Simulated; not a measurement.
# CH5BClN: molecular dynamics

Aim: follow the molecule's vibrations and see whether its bonds hold. The start is relaxed first. Runs: 250 steps of 0.25 fs at constant energy, with velocities drawn for 300 K; 250 steps of 0.5 fs under a Langevin thermostat at 500 K. SMILES of the start: CB(N)Cl.

Method: RKS CAM-B3LYP-D4/6-31G.

**1. The structure to begin with**

Bond lengths: B1–N2 1.550 Å, N2–H3 1.060 Å, N2–H4 1.060 Å, B1–C5 1.600 Å, C5–H6 1.110 Å, C5–H7 1.110 Å, C5–H8 1.110 Å, B1–Cl9 1.860 Å. Angles: B1–N2–H3 120.0°, B1–N2–H4 120.0°, H3–N2–H4 120.0°, N2–B1–C5 120.0°, N2–B1–Cl9 120.0°, C5–B1–Cl9 120.0°, B1–C5–H6 109.5°, B1–C5–H7 109.5°, B1–C5–H8 109.5°, H6–C5–H7 109.4°, H6–C5–H8 109.4°, H7–C5–H8 109.4°.

Coordinates:

```xyz
9

B     0.0000    0.0000    0.0000
N     0.0000    0.0000    1.5500
H    -0.8770   -0.2713    2.0800
H     0.8770    0.2713    2.0800
C     1.3856    0.0000   -0.8000
H     1.7152   -1.0462   -0.9702
H     1.2491    0.5080   -1.7774
H     2.1552    0.5381   -0.2082
Cl   -1.6108    0.0000   -0.9300
```

**2. Preparing the start**

The input, input.yaml:

```yaml
crystal:
  periodic: [false, false, false]
  atoms:
    - { symbol: B, position_ang: [0.0, 0.0, 0.0] }
    - { symbol: "N", position_ang: [0.0, 0.0, 1.55] }
    - { symbol: H, position_ang: [-0.877, -0.2713, 2.08] }
    - { symbol: H, position_ang: [0.877, 0.2713, 2.08] }
    - { symbol: C, position_ang: [1.3856, 0.0, -0.8] }
    - { symbol: H, position_ang: [1.7152, -1.0462, -0.9702] }
    - { symbol: H, position_ang: [1.2491, 0.508, -1.7774] }
    - { symbol: H, position_ang: [2.1552, 0.5381, -0.2082] }
    - { symbol: Cl, position_ang: [-1.6108, 0.0, -0.93] }
basis:
  gaussian: { orbitals: "6-31G" }
hamiltonian:
  xc: cam_b3lyp
  dispersion: d4
relax:
  f_tol: 0.02
  max_steps: 40
```

Run with:

```sh
$ dft run input.yaml --threads 1 --pin off --max-ram 2048MiB --backend cpu --events-out ev --progress --plain --runs-dir out
```

The log of the run, cut to the lines that bear on the results:

```text
Warning: RAYON_NUM_THREADS=1 ignored (pool sized by the plan → 1); use --threads N
[...]
Functional definition: CAM-B3LYP
[...]
731 factors; integrals over basis functions are off by at most 1.6e-4 eV
276 factors; integrals over basis functions are off by at most 5.0e-7 eV
[...]
mean field -15806.44491543 eV, -580.8761366490 hartree, gradient 1.9e-5 eV, S^2 0.000000; 0 other end points of the search recorded, 0 dependent functions left out
[...]
reference -15806.44501431 eV, -580.8761402827 hartree; 20, 20 occupied and 30, 30 virtual orbitals, 731 factors
relax step   1: F+E_penalty+E_count = -15806.57423973 eV  Δ(F+E_penalty+E_count) = +0.000e0 eV  max|allowed force component| = 3.665e0 eV/Å  Δτ_max = 0.0000 Å  (23 SCF iters, accepted)
[...]
relax step   3: F+E_penalty+E_count = -15807.23231569 eV  Δ(F+E_penalty+E_count) = -6.256e-2 eV  max|allowed force component| = 9.417e-1 eV/Å  Δτ_max = 0.1977 Å  (26 SCF iters, accepted)
[...]
relax step   5: F+E_penalty+E_count = -15807.25716591 eV  Δ(F+E_penalty+E_count) = +1.774e-2 eV  max|allowed force component| = 7.446e-1 eV/Å  Δτ_max = 0.0896 Å  (23 SCF iters, rejected (line search))
[...]
relax step   7: F+E_penalty+E_count = -15807.28836367 eV  Δ(F+E_penalty+E_count) = -1.507e-3 eV  max|allowed force component| = 1.705e-2 eV/Å  Δτ_max = 0.0334 Å  (23 SCF iters, accepted)
[...]
relax step   8: F+E_penalty+E_count = -15807.28838711 eV  Δ(F+E_penalty+E_count) = -2.345e-5 eV  max|allowed force component| = 6.361e-2 eV/Å  Δτ_max = 0.0209 Å  (24 SCF iters, accepted)
[...]
relax step   9: F+E_penalty+E_count = -15807.28865222 eV  Δ(F+E_penalty+E_count) = -2.651e-4 eV  max|allowed force component| = 1.127e-2 eV/Å  Δτ_max = 0.0129 Å  (24 SCF iters, accepted)
731 factors; integrals over basis functions are off by at most 1.5e-4 eV
276 factors; integrals over basis functions are off by at most 4.7e-7 eV
[...]
mean field -15807.15637778 eV, -580.9022824078 hartree, gradient 3.1e-5 eV, S^2 0.000000; 1 other end points of the search recorded, 0 dependent functions left out
[...]
reference -15807.15647558 eV, -580.9022860020 hartree; 20, 20 occupied and 30, 30 virtual orbitals, 731 factors
Total energy: -15807.28875002 eV, -580.9071469981 hartree
Atom 0 at     0.059389    -0.071458     0.080663 Å, force     0.009413     0.002984     0.006740 eV/Å
Atom 1 at    -0.019252     0.084645     1.459055 Å, force    -0.001310     0.000977    -0.011269 eV/Å
Atom 2 at    -0.887232     0.026527     1.970733 Å, force     0.001521    -0.003894     0.002180 eV/Å
Atom 3 at     0.798942     0.266419     2.020780 Å, force    -0.001356     0.003367     0.001003 eV/Å
Atom 4 at     1.372801     0.011397    -0.756591 Å, force     0.004026    -0.007711     0.003281 eV/Å
Atom 5 at     1.548176    -0.928629    -1.292077 Å, force    -0.001651     0.001253    -0.001067 eV/Å
Atom 6 at     1.296328     0.792704    -1.521008 Å, force    -0.003195     0.001507     0.001370 eV/Å
Atom 7 at     2.253136     0.221563    -0.140413 Å, force    -0.004128     0.000281    -0.000331 eV/Å
Atom 8 at    -1.527989    -0.403269    -0.796943 Å, force    -0.003319     0.001235    -0.001906 eV/Å
Dipole moment:     0.450855     0.130471     0.551580 e Å
```

Wall time 30 s (1 thread of Arm Neoverse V1, shared host); peak memory 0.15 GiB.

Step by step:

| step | energy from step 1 (eV) | largest force component (eV/Å) |
| --- | --- | --- |
| 1 | 0.0000 | 3.6651 |
| 2 | -0.5955 | 1.6440 |
| 3 | -0.6581 | 0.9417 |
| 4 | -0.7007 | 0.1914 |
| 5x | -0.6829 | 0.7446 |
| 6 | -0.7126 | 0.0448 |
| 7 | -0.7141 | 0.0171 |
| 8 | -0.7141 | 0.0636 |
| 9 | -0.7144 | 0.0113 |

Step 1 is the start. 1 step was tried and not accepted (marked x).

After: Bond lengths: B1–N2 1.389 Å, N2–H3 1.009 Å, N2–H4 1.009 Å, B1–C5 1.560 Å, C5–H6 1.096 Å, C5–H7 1.096 Å, C5–H8 1.095 Å, B1–Cl9 1.844 Å. Angles: B1–N2–H3 123.0°, B1–N2–H4 121.8°, H3–N2–H4 115.2°, N2–B1–C5 125.0°, N2–B1–Cl9 116.3°, C5–B1–Cl9 118.6°, B1–C5–H6 110.6°, B1–C5–H7 110.7°, B1–C5–H8 112.7°, H6–C5–H7 106.4°, H6–C5–H8 108.1°, H7–C5–H8 108.2°.

**3. Run 1**

250 steps of 0.25 fs at constant energy, with velocities drawn for 300 K, from the relaxed start.

The input, input.yaml:

```yaml
crystal:
  periodic: [false, false, false]
  atoms:
    - { symbol: B, position_ang: [0.059389, -0.071458, 0.080663] }
    - { symbol: "N", position_ang: [-0.019252, 0.084645, 1.459055] }
    - { symbol: H, position_ang: [-0.887232, 0.026527, 1.970733] }
    - { symbol: H, position_ang: [0.798942, 0.266419, 2.02078] }
    - { symbol: C, position_ang: [1.372801, 0.011397, -0.756591] }
    - { symbol: H, position_ang: [1.548176, -0.928629, -1.292077] }
    - { symbol: H, position_ang: [1.296328, 0.792704, -1.521008] }
    - { symbol: H, position_ang: [2.253136, 0.221563, -0.140413] }
    - { symbol: Cl, position_ang: [-1.527989, -0.403269, -0.796943] }
basis:
  gaussian: { orbitals: "6-31G" }
hamiltonian:
  xc: cam_b3lyp
  dispersion: d4
md:
  timestep: 0.25
  n_steps: 250
  ensemble: nve
  temperature: 300.0
  initial_velocities: maxwell_boltzmann
  seed: 137422
```

Run with:

```sh
$ dft run input.yaml --threads 1 --pin off --max-ram 2048MiB --backend cpu --events-out ev --progress --plain --runs-dir out
```

The log of the run, cut to the lines that bear on the results:

```text
Warning: RAYON_NUM_THREADS=1 ignored (pool sized by the plan → 1); use --threads N
[...]
[... 1 set-up line as earlier in the session ...]
[...]
731 factors; integrals over basis functions are off by at most 1.5e-4 eV
276 factors; integrals over basis functions are off by at most 4.7e-7 eV
[...]
mean field -15807.15639117 eV, -580.9022829000 hartree, gradient 8.4e-6 eV, S^2 0.000000; 0 other end points of the search recorded, 0 dependent functions left out
[...]
reference -15807.15648880 eV, -580.9022864878 hartree; 20, 20 occupied and 30, 30 virtual orbitals, 731 factors
md step     0: t =     0.00 fs  T =   300.0 K  F+E_penalty+E_count = -15807.28866561 eV  E_kin = 0.271446 eV  conserved = -15807.01721961 eV  (23 SCF iters)
[...]
md step    18: t =     4.50 fs  T =   174.3 K  F+E_penalty+E_count = -15807.17479265 eV  E_kin = 0.157719 eV  conserved = -15807.01707375 eV  (22 SCF iters)
[...]
md step    36: t =     9.00 fs  T =   172.0 K  F+E_penalty+E_count = -15807.17273667 eV  E_kin = 0.155666 eV  conserved = -15807.01707045 eV  (21 SCF iters)
[...]
md step    54: t =    13.50 fs  T =   152.6 K  F+E_penalty+E_count = -15807.15504772 eV  E_kin = 0.138031 eV  conserved = -15807.01701635 eV  (21 SCF iters)
[...]
md step    72: t =    18.00 fs  T =   113.6 K  F+E_penalty+E_count = -15807.11983115 eV  E_kin = 0.102826 eV  conserved = -15807.01700529 eV  (21 SCF iters)
md step    73: t =    18.25 fs  T =   112.0 K  F+E_penalty+E_count = -15807.11834385 eV  E_kin = 0.101355 eV  conserved = -15807.01698905 eV  (21 SCF iters)
```

**4. The output, continued: dynamics from the start**

The log, continued, cut to the lines that bear on the results:

```text
md step    74: t =    18.50 fs  T =   111.4 K  F+E_penalty+E_count = -15807.11776764 eV  E_kin = 0.100792 eV  conserved = -15807.01697537 eV  (21 SCF iters)
[...]
md step    98: t =    24.50 fs  T =   126.6 K  F+E_penalty+E_count = -15807.13148795 eV  E_kin = 0.114530 eV  conserved = -15807.01695753 eV  (21 SCF iters)
[...]
md step   122: t =    30.50 fs  T =   139.5 K  F+E_penalty+E_count = -15807.14331940 eV  E_kin = 0.126243 eV  conserved = -15807.01707664 eV  (21 SCF iters)
[...]
md step   146: t =    36.50 fs  T =   163.3 K  F+E_penalty+E_count = -15807.16487493 eV  E_kin = 0.147748 eV  conserved = -15807.01712704 eV  (21 SCF iters)
[...]
md step   170: t =    42.50 fs  T =   144.8 K  F+E_penalty+E_count = -15807.14813051 eV  E_kin = 0.131053 eV  conserved = -15807.01707727 eV  (21 SCF iters)
md step   171: t =    42.75 fs  T =   143.5 K  F+E_penalty+E_count = -15807.14691676 eV  E_kin = 0.129844 eV  conserved = -15807.01707281 eV  (21 SCF iters)
md step   172: t =    43.00 fs  T =   141.7 K  F+E_penalty+E_count = -15807.14526122 eV  E_kin = 0.128194 eV  conserved = -15807.01706676 eV  (21 SCF iters)
```

**5. More of the same log: dynamics from the start**

Output, continued, cut to the lines that bear on the results:

```text
md step   173: t =    43.25 fs  T =   139.5 K  F+E_penalty+E_count = -15807.14325849 eV  E_kin = 0.126199 eV  conserved = -15807.01705951 eV  (21 SCF iters)
[...]
md step   192: t =    48.00 fs  T =   156.2 K  F+E_penalty+E_count = -15807.15842245 eV  E_kin = 0.141308 eV  conserved = -15807.01711445 eV  (21 SCF iters)
[...]
md step   211: t =    52.75 fs  T =   190.6 K  F+E_penalty+E_count = -15807.18960009 eV  E_kin = 0.172466 eV  conserved = -15807.01713364 eV  (21 SCF iters)
[...]
md step   230: t =    57.50 fs  T =   231.7 K  F+E_penalty+E_count = -15807.22682367 eV  E_kin = 0.209660 eV  conserved = -15807.01716389 eV  (21 SCF iters)
[...]
md step   249: t =    62.25 fs  T =   141.2 K  F+E_penalty+E_count = -15807.14486117 eV  E_kin = 0.127796 eV  conserved = -15807.01706552 eV  (21 SCF iters)
[...]
Total energy: -15807.14572380 eV, -580.9018908813 hartree
Atom 0 at     0.124798    -0.089872     0.064152 Å, force    -1.983243     0.138211     0.456927 eV/Å
Atom 1 at    -0.044302     0.117184     1.431892 Å, force     0.384037    -0.154056    -0.657168 eV/Å
Atom 2 at    -0.960961     0.032989     1.842857 Å, force     0.150071     0.115588     0.320990 eV/Å
Atom 3 at     0.742696     0.359646     2.011658 Å, force    -0.156597    -0.024691     0.342055 eV/Å
Atom 4 at     1.398254     0.015078    -0.749853 Å, force     1.609905     0.404348    -0.086212 eV/Å
Atom 5 at     1.362328    -0.520962    -1.684822 Å, force     0.020103    -0.612740    -0.245646 eV/Å
Atom 6 at     1.623071     1.041138    -1.071632 Å, force    -0.262548     0.186976     0.229657 eV/Å
Atom 7 at     2.288652    -0.290240    -0.155370 Å, force    -0.425879    -0.066189    -0.400181 eV/Å
Atom 8 at    -1.547981    -0.418695    -0.780748 Å, force     0.664151     0.012552     0.039577 eV/Å
Dipole moment:     0.544475     0.177428     0.531067 e Å
```

It took 11 min on 1 thread of Arm Neoverse V1, shared host; peak memory 0.12 GiB.

**6. What the atoms did**

One step in 13; energies are changes from step 0:

| time (fs) | T (K) | potential energy change (meV/atom) | total energy change (meV/atom) |
| --- | --- | --- | --- |
| 0.0 | 300 | 0.0 | 0.00 |
| 3.2 | 193 | 10.8 | 0.03 |
| 6.5 | 132 | 16.9 | 0.03 |
| 9.8 | 191 | 10.9 | 0.01 |
| 13.0 | 161 | 14.0 | 0.02 |
| 16.2 | 131 | 17.0 | 0.02 |
| 19.5 | 122 | 17.9 | 0.03 |
| 22.8 | 153 | 14.8 | 0.02 |
| 26.0 | 146 | 15.5 | 0.01 |
| 29.2 | 109 | 19.2 | 0.03 |
| 32.5 | 150 | 15.1 | 0.01 |
| 35.8 | 153 | 14.8 | 0.01 |
| 39.0 | 138 | 16.3 | 0.02 |
| 42.2 | 146 | 15.5 | 0.02 |
| 45.5 | 126 | 17.5 | 0.02 |
| 48.8 | 152 | 14.9 | 0.01 |
| 52.0 | 168 | 13.3 | 0.02 |
| 55.2 | 187 | 11.4 | 0.03 |
| 58.5 | 226 | 7.4 | 0.01 |
| 61.8 | 139 | 16.2 | 0.02 |
| 62.5 | 142 | 15.9 | 0.01 |

time (fs), T (K) and a bar:
```
      0.0        300 ##############################
      2.8        205 ###############
      5.5        153 ######
      8.2        149 ######
     10.8        199 ##############
     13.5        153 ######
     16.2        131 ###
     19.0        114 
     21.8        169 #########
     24.5        127 ##
     27.2        138 ####
     30.0        125 ##
     32.5        150 ######
     35.2        142 #####
     38.0        151 ######
     40.8        139 ####
     43.5        137 ####
     46.2        134 ###
     49.0        149 ######
     51.8        160 #######
     54.2        196 #############
     57.0        221 #################
     59.8        178 ##########
     62.5        142 #####
```

**7. Frames from the trajectory**

Positions (Å) and forces (eV/Å):

```xyz
9
time_fs=7.8 T=136 dE=0.1487
B     0.067   -0.057    0.112   -0.575   -0.330    0.013
N    -0.017    0.093    1.509    1.374    0.229   -1.374
H    -0.834    0.019    2.077   -0.398   -0.003    0.193
H     0.859    0.346    1.964   -0.506   -0.175    0.277
C     1.370    0.004   -0.789   -0.054    0.760    2.242
H     1.455   -0.914   -1.330    0.047   -0.497   -0.830
H     1.276    0.887   -1.432    0.330   -0.277   -0.247
H     2.280    0.080   -0.133   -0.603    0.178   -0.684
Cl   -1.531   -0.410   -0.818    0.385    0.115    0.410
9
time_fs=15.5 T=136 dE=0.1487
B     0.050   -0.057    0.138    0.261   -0.110   -0.702
N     0.009    0.106    1.521    0.899    0.323    0.090
H    -0.793    0.020    2.105   -0.858   -0.112    0.046
H     0.825    0.375    2.080   -0.247   -0.275   -0.692
C     1.345   -0.001   -0.769   -0.019    0.174   -0.654
H     1.349   -0.820   -1.517    0.030   -0.052    0.645
H     1.379    0.871   -1.447   -0.367    0.163    0.387
H     2.303    0.025   -0.241   -0.093   -0.249    0.193
Cl   -1.528   -0.414   -0.833    0.395    0.140    0.688
9
time_fs=23.5 T=135 dE=0.1492
B     0.044   -0.064    0.135    0.490    0.062    0.084
N     0.028    0.121    1.526    0.058   -0.181   -1.166
H    -0.850    0.016    1.993   -0.202    0.126    0.759
H     0.867    0.335    2.068   -0.654   -0.179   -0.265
C     1.318    0.004   -0.759   -0.721   -0.708   -1.221
H     1.252   -0.818   -1.522    0.087    0.726    0.474
H     1.334    0.950   -1.316    0.041   -0.051   -0.033
H     2.257   -0.122   -0.264    0.727    0.059    0.653
Cl   -1.519   -0.417   -0.837    0.174    0.145    0.715
9
time_fs=31.2 T=157 dE=0.1297
B     0.055   -0.070    0.130   -0.821   -0.207   -0.384
N     0.016    0.124    1.494   -0.179   -0.050    0.844
H    -0.820    0.088    2.066    0.020   -0.004   -0.282
H     0.858    0.268    2.042   -0.090    0.023   -0.262
C     1.296    0.001   -0.763    0.526   -0.122    0.737
H     1.203   -0.754   -1.533    0.229    0.020   -0.498
H     1.309    1.009   -1.182    0.352   -0.025   -0.361
H     2.203   -0.194   -0.172    0.052    0.250   -0.321
Cl   -1.507   -0.417   -0.829   -0.090    0.115    0.527
9
time_fs=39.0 T=138 dE=0.1471
B     0.031   -0.083    0.109   -0.345    0.006   -0.129
N    -0.005    0.123    1.479   -0.462   -0.047    0.342
H    -0.830    0.164    2.079    0.362   -0.128   -0.516
H     0.868    0.229    1.959    0.263    0.155    0.340
C     1.294   -0.007   -0.758    1.881    1.067    0.549
H     1.273   -0.605   -1.645    0.002   -0.913   -0.383
H     1.430    1.006   -1.180   -0.275    0.044    0.303
H     2.242   -0.175   -0.175   -0.725   -0.155   -0.533
Cl   -1.498   -0.415   -0.813   -0.702   -0.029    0.026
9
time_fs=47.0 T=146 dE=0.1395
B    -0.001   -0.097    0.083    1.927    0.254    0.524
N    -0.018    0.120    1.468   -1.230   -0.140   -0.791
H    -0.886    0.184    2.005    0.640   -0.124   -0.154
H     0.841    0.254    1.951    0.461    0.173    0.556
C     1.343    0.008   -0.766   -0.294   -0.334   -0.270
H     1.347   -0.636   -1.669   -0.280    0.410    0.318
H     1.449    1.056   -1.092    0.067   -0.205   -0.055
H     2.252   -0.273   -0.232    0.029    0.151    0.374
Cl   -1.500   -0.414   -0.796   -1.319   -0.185   -0.502
9
time_fs=54.8 T=190 dE=0.1001
B     0.053   -0.098    0.076    0.375    0.163   -0.344
N    -0.032    0.116    1.439   -0.779    0.083    0.715
H    -0.895    0.144    1.980    0.092   -0.177   -0.509
H     0.751    0.314    2.021    0.794    0.098    0.144
C     1.385    0.016   -0.766   -1.606   -0.555   -0.411
H     1.302   -0.616   -1.681    0.290    0.572    0.542
H     1.493    1.066   -1.039    0.225    0.107   -0.280
H     2.217   -0.291   -0.172    0.922   -0.210    0.339
Cl   -1.521   -0.416   -0.787   -0.312   -0.081   -0.196
9
time_fs=62.5 T=142 dE=0.1430
B     0.125   -0.090    0.064   -1.983    0.138    0.457
N    -0.044    0.117    1.432    0.384   -0.154   -0.657
H    -0.961    0.033    1.843    0.150    0.116    0.321
H     0.743    0.360    2.012   -0.157   -0.025    0.342
C     1.398    0.015   -0.750    1.610    0.404   -0.086
H     1.362   -0.521   -1.685    0.020   -0.613   -0.246
H     1.623    1.041   -1.072   -0.263    0.187    0.230
H     2.289   -0.290   -0.155   -0.426   -0.066   -0.400
Cl   -1.548   -0.419   -0.781    0.664    0.013    0.040
```

Reading of run 1. The temperature starts at 300 K and averages 158 K in the second half, where it ranges from 125 to 234 K; a mean near half the start is what vibrations about a minimum give, since they share energy equally between motion and strain. The total energy strays from its start by at most 0.03 meV/atom, 0.2 % of the mean kinetic energy, which is good for a step of 0.25 fs. The bonding pattern survives the run.

**8. Run 2**

250 steps of 0.5 fs under a Langevin thermostat at 500 K, from the relaxed start.

input.yaml, as its differences from that of step 3:

```diff
@@ -18,7 +18,8 @@
 md:
-  timestep: 0.25
+  timestep: 0.5
   n_steps: 250
-  ensemble: nve
-  temperature: 300.0
+  ensemble: nvt_langevin
+  temperature: 500.0
   initial_velocities: maxwell_boltzmann
-  seed: 137422
+  seed: 295819
+  friction: 1.0
```

Run with:

```sh
$ dft run input.yaml --threads 1 --pin off --max-ram 2048MiB --backend cpu --events-out ev --progress --plain --runs-dir out
```

The log of the run, cut to the lines that bear on the results:

```text
Warning: RAYON_NUM_THREADS=1 ignored (pool sized by the plan → 1); use --threads N
[...]
[... 1 set-up line as earlier in the session ...]
[...]
731 factors; integrals over basis functions are off by at most 1.5e-4 eV
276 factors; integrals over basis functions are off by at most 4.7e-7 eV
[...]
mean field -15807.15639117 eV, -580.9022829000 hartree, gradient 8.4e-6 eV, S^2 0.000000; 0 other end points of the search recorded, 0 dependent functions left out
[...]
reference -15807.15648880 eV, -580.9022864878 hartree; 20, 20 occupied and 30, 30 virtual orbitals, 731 factors
md step     0: t =     0.00 fs  T =   444.4 K  F+E_penalty+E_count = -15807.28866561 eV  E_kin = 0.517040 eV  (23 SCF iters)
[...]
md step    18: t =     9.00 fs  T =   567.2 K  F+E_penalty+E_count = -15807.18384223 eV  E_kin = 0.659800 eV  (24 SCF iters, 3 dispersion substeps)
[...]
md step    36: t =    18.00 fs  T =   484.8 K  F+E_penalty+E_count = -15807.01144834 eV  E_kin = 0.563963 eV  (25 SCF iters, 3 dispersion substeps)
[...]
md step    54: t =    27.00 fs  T =   449.2 K  F+E_penalty+E_count = -15807.02526176 eV  E_kin = 0.522547 eV  (23 SCF iters, 3 dispersion substeps)
[...]
md step    71: t =    35.50 fs  T =   393.6 K  F+E_penalty+E_count = -15806.78589582 eV  E_kin = 0.457836 eV  (25 SCF iters, 3 dispersion substeps)
md step    72: t =    36.00 fs  T =   557.7 K  F+E_penalty+E_count = -15806.79096029 eV  E_kin = 0.648820 eV  (25 SCF iters, 3 dispersion substeps)
```

**9. More of the same log: dynamics from the start**

Output, continued, cut to the lines that bear on the results:

```text
md step    73: t =    36.50 fs  T =   743.7 K  F+E_penalty+E_count = -15806.79883834 eV  E_kin = 0.865122 eV  (25 SCF iters, 3 dispersion substeps)
[...]
md step    98: t =    49.00 fs  T =   484.3 K  F+E_penalty+E_count = -15806.95459282 eV  E_kin = 0.563432 eV  (24 SCF iters, 3 dispersion substeps)
[...]
md step   123: t =    61.50 fs  T =   510.4 K  F+E_penalty+E_count = -15806.67230478 eV  E_kin = 0.593770 eV  (24 SCF iters, 3 dispersion substeps)
[...]
md step   148: t =    74.00 fs  T =   506.1 K  F+E_penalty+E_count = -15806.88927858 eV  E_kin = 0.588720 eV  (24 SCF iters, 3 dispersion substeps)
[...]
md step   171: t =    85.50 fs  T =   364.3 K  F+E_penalty+E_count = -15806.80495816 eV  E_kin = 0.423822 eV  (24 SCF iters, 3 dispersion substeps)
md step   172: t =    86.00 fs  T =   457.8 K  F+E_penalty+E_count = -15806.77255820 eV  E_kin = 0.532627 eV  (24 SCF iters, 3 dispersion substeps)
```

[end of part 1 of 2]
